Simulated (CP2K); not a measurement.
# C2F3I (trifluoroiodoethylene): PM6

Aim: the vertical ionisation energy of C2F3I (trifluoroiodoethylene) at PM6, from 2 runs. 

The results are computed with CP2K 2026.2.

3 further runs of the same task are left out: 3 set aside as unsound or not needed.

## 1. The system as given

The species is C2F3I (6 atoms), meant as a singlet with charge 0. SMILES: `FC(F)=C(F)I`. The coordinates come from a PBE0-D4/def2-TZVP relaxation.

Bond lengths: F1–C2 1.309 Å, C2–F3 1.307 Å, C2–C4 1.325 Å, C4–F5 1.329 Å, C4–I6 2.055 Å. Angles: F1–C2–F3 112.1°, F1–C2–C4 123.6°, F3–C2–C4 124.3°, C2–C4–F5 119.5°, C2–C4–I6 124.0°, F5–C4–I6 116.5°.

## 2. A single-point energy at PM6

Contents of gas.inp:

```
&global
 project_name gas
 run_type ENERGY
 print_level MEDIUM
&end global

&force_eval
 method Quickstep
 &dft
  charge 0
  multiplicity 1
  &qs
   method PM6
   eps_default 1.0E-10
   &se
    &coulomb
     cutoff [angstrom] 50
     rc_range [angstrom] 0
    &end coulomb
    &exchange
     cutoff [angstrom] 50
     rc_range [angstrom] 0
    &end exchange
   &end se
  &end qs
  &poisson
   periodic NONE
   poisson_solver ANALYTIC
  &end poisson
  &scf
   scf_guess ATOMIC
   eps_scf 1.0E-07
   max_scf 100
   added_mos 8
   &diagonalization
    algorithm STANDARD
   &end diagonalization
   &mixing
    method DIRECT_P_MIXING
    alpha 0.4
   &end mixing
  &end scf
  &print
   &moments
    periodic F
    reference COM
    max_moment 1
   &end moments
   &mo ON
    energies T
    occupation_numbers T
    ndigits 6
    &each
     qs_scf 0
    &end each
    add_last NUMERIC
   &end mo
   &hirshfeld OFF
   &end hirshfeld
  &end print
 &end dft
 &subsys
  &cell
   abc [angstrom] 18.7 19.7 17.3
   periodic NONE
  &end cell
  &coord
   F     10.027500     7.988550     8.996500
   C      9.168100     8.969250     8.882200
   F      7.977300     8.630150     9.300900
   C      9.478100    10.162350     8.397700
   F     10.722700    10.402650     7.999100
   I      8.140200    11.711450     8.212100
  &end coord
 &end subsys
&end force_eval
```

Started as:

```console
$ OMP_NUM_THREADS=1 cp2k.psmp -i gas.inp > gas.out 2>&1
```

Output, cut to the lines that bear on the results:

```text
CP2K| version string:                                       CP2K version 2026.2
[...]
 GLOBAL| Method name                                                        CP2K
[...]
 GLOBAL| Run type                                                         ENERGY
[...]
                             - Atoms:                                          6
[...]
                             - Spherical basis functions:                     29
[...]
 Number of electrons:                                                         36
[...]
     1 P_Mix/Diag. 0.40E+00    0.0     0.75796150       -65.3121328281 -6.53E+01
[...]
    25 DIIS/Diag.  0.47E-07    0.0     0.00000006       -70.0406334802 -7.11E-14
  *** SCF run converged in    25 steps ***
  Core-core repulsion energy [eV]:                           2899.46854096999050
  Core Hamiltonian energy [eV]:                             -3150.81809640119354
  Two-electron integral energy [eV]:                        -3309.10601550901038
  Electronic energy [eV]:                                   -4805.37110415569896
  Total energy [eV]:                                        -1905.90256318570823
  Atomic reference energy [eV]:                              1901.38959472542706
  Heat of formation [kcal/mol]:                              -104.07153328773195
[...]
 SE_DIPOLE| Moment [Debye]          0.94007100      -0.53359215      -0.05817913
 SE_DIPOLE| Derivative [a.u.]       0.00000000       0.00000000       0.00000000
 ENERGY| Total FORCE_EVAL ( QS ) energy [hartree]            -70.040633480185946
[...]
```

Run time: 1.1 s. Hardware: 1 thread of Intel Xeon Platinum 8259CL at 2.50GHz (Skylake/Cascade Lake), shared host; peak memory 0.19 GiB.

## 3. The doublet cation

Contents of mol.inp:

```
&GLOBAL
  PROJECT_NAME mol
  RUN_TYPE ENERGY
  PRINT_LEVEL MEDIUM
&END GLOBAL

&FORCE_EVAL
  METHOD QS
  &DFT
    CHARGE 1
    MULTIPLICITY 2
    UKS T
    &QS
      METHOD PM6
      EPS_DEFAULT 1.0E-10
      &SE
        &COULOMB
          CUTOFF [angstrom] 50
          RC_RANGE [angstrom] 0
        &END COULOMB
        &EXCHANGE
          CUTOFF [angstrom] 50
          RC_RANGE [angstrom] 0
        &END EXCHANGE
      &END SE
    &END QS
    &POISSON
      PERIODIC NONE
      POISSON_SOLVER ANALYTIC
    &END POISSON
    &SCF
      SCF_GUESS ATOMIC
      EPS_SCF 1.0E-07
      MAX_SCF 150
      &DIAGONALIZATION
        ALGORITHM STANDARD
      &END DIAGONALIZATION
      &MIXING
        METHOD DIRECT_P_MIXING
        ALPHA 0.4
      &END MIXING
    &END SCF
    &PRINT
      &MOMENTS
        PERIODIC F
        REFERENCE COM
        MAX_MOMENT 1
      &END MOMENTS
      &MO ON
        ENERGIES T
        OCCUPATION_NUMBERS T
        NDIGITS 6
        &EACH
          QS_SCF 0
        &END EACH
        ADD_LAST NUMERIC
      &END MO
      &HIRSHFELD OFF
      &END HIRSHFELD
    &END PRINT
  &END DFT
  &SUBSYS
    &CELL
      ABC [angstrom] 18.7 19.7 17.3
      PERIODIC NONE
    &END CELL
    &COORD
      F     10.027500     7.988550     8.996500
      C      9.168100     8.969250     8.882200
      F      7.977300     8.630150     9.300900
      C      9.478100    10.162350     8.397700
      F     10.722700    10.402650     7.999100
      I      8.140200    11.711450     8.212100
    &END COORD
  &END SUBSYS
&END FORCE_EVAL
```

Started as:

```console
$ OMP_NUM_THREADS=1 cp2k.psmp -i mol.inp -o mol.out
```

Output, cut to the lines that bear on the results:

```text
CP2K| version string:                                       CP2K version 2026.2
[...]
 GLOBAL| Method name                                                        CP2K
[...]
 GLOBAL| Run type                                                         ENERGY
[...]
                             - Atoms:                                          6
[...]
                             - Spherical basis functions:                     29
[...]
 Number of electrons:                                                         18
[...]
     1 P_Mix/Diag. 0.40E+00    0.0     0.37580607       -65.3992536530 -6.54E+01
[...]
    56 DIIS/Diag.  0.75E-07    0.0     0.00000010       -69.6768211391 -5.68E-14
  *** SCF run converged in    56 steps ***
  Core-core repulsion energy [eV]:                           2899.46854096999050
  Core Hamiltonian energy [eV]:                             -3086.79094433659657
  Two-electron integral energy [eV]:                        -3417.36064510696497
  Electronic energy [eV]:                                   -4795.47126689007928
  Total energy [eV]:                                        -1896.00272592008855
  Atomic reference energy [eV]:                              1901.38959472542706
  Heat of formation [kcal/mol]:                               124.22415559193455
[...]
 SE_DIPOLE| Moment [Debye]          1.24307583      -0.80094389      -0.04455496
 SE_DIPOLE| Derivative [a.u.]       0.00000000       0.00000000       0.00000000
 ENERGY| Total FORCE_EVAL ( QS ) energy [hartree]            -69.676821139078768
[...]
```

It took 1.2 s on 1 thread of Intel Xeon Platinum 8259CL at 2.50GHz (Skylake/Cascade Lake), shared host; peak memory 0.19 GiB.

## 4. What came out

At PM6:

| quantity | value |
| --- | --- |
| singlet C2F3I: total energy | -70.04063 Eh |
| singlet C2F3I: dipole moment | 1.08 D |
| singlet C2F3I: HOMO energy | -10.18 eV |
| singlet C2F3I: LUMO energy | -1.87 eV |
| singlet C2F3I: HOMO–LUMO gap | 8.31 eV |
| singlet C2F3I: heat of formation | -104.1 kcal/mol |
| doublet cation: total energy | -69.67682 Eh |
| doublet cation: HOMO energy (highest over α and β) | -16.43 eV |
| doublet cation: heat of formation | 124.2 kcal/mol |
| vertical ionisation energy (to the doublet cation) | 9.900 eV |

**Reading.** Removing an electron at fixed nuclei costs 9.90 eV (955 kJ/mol).
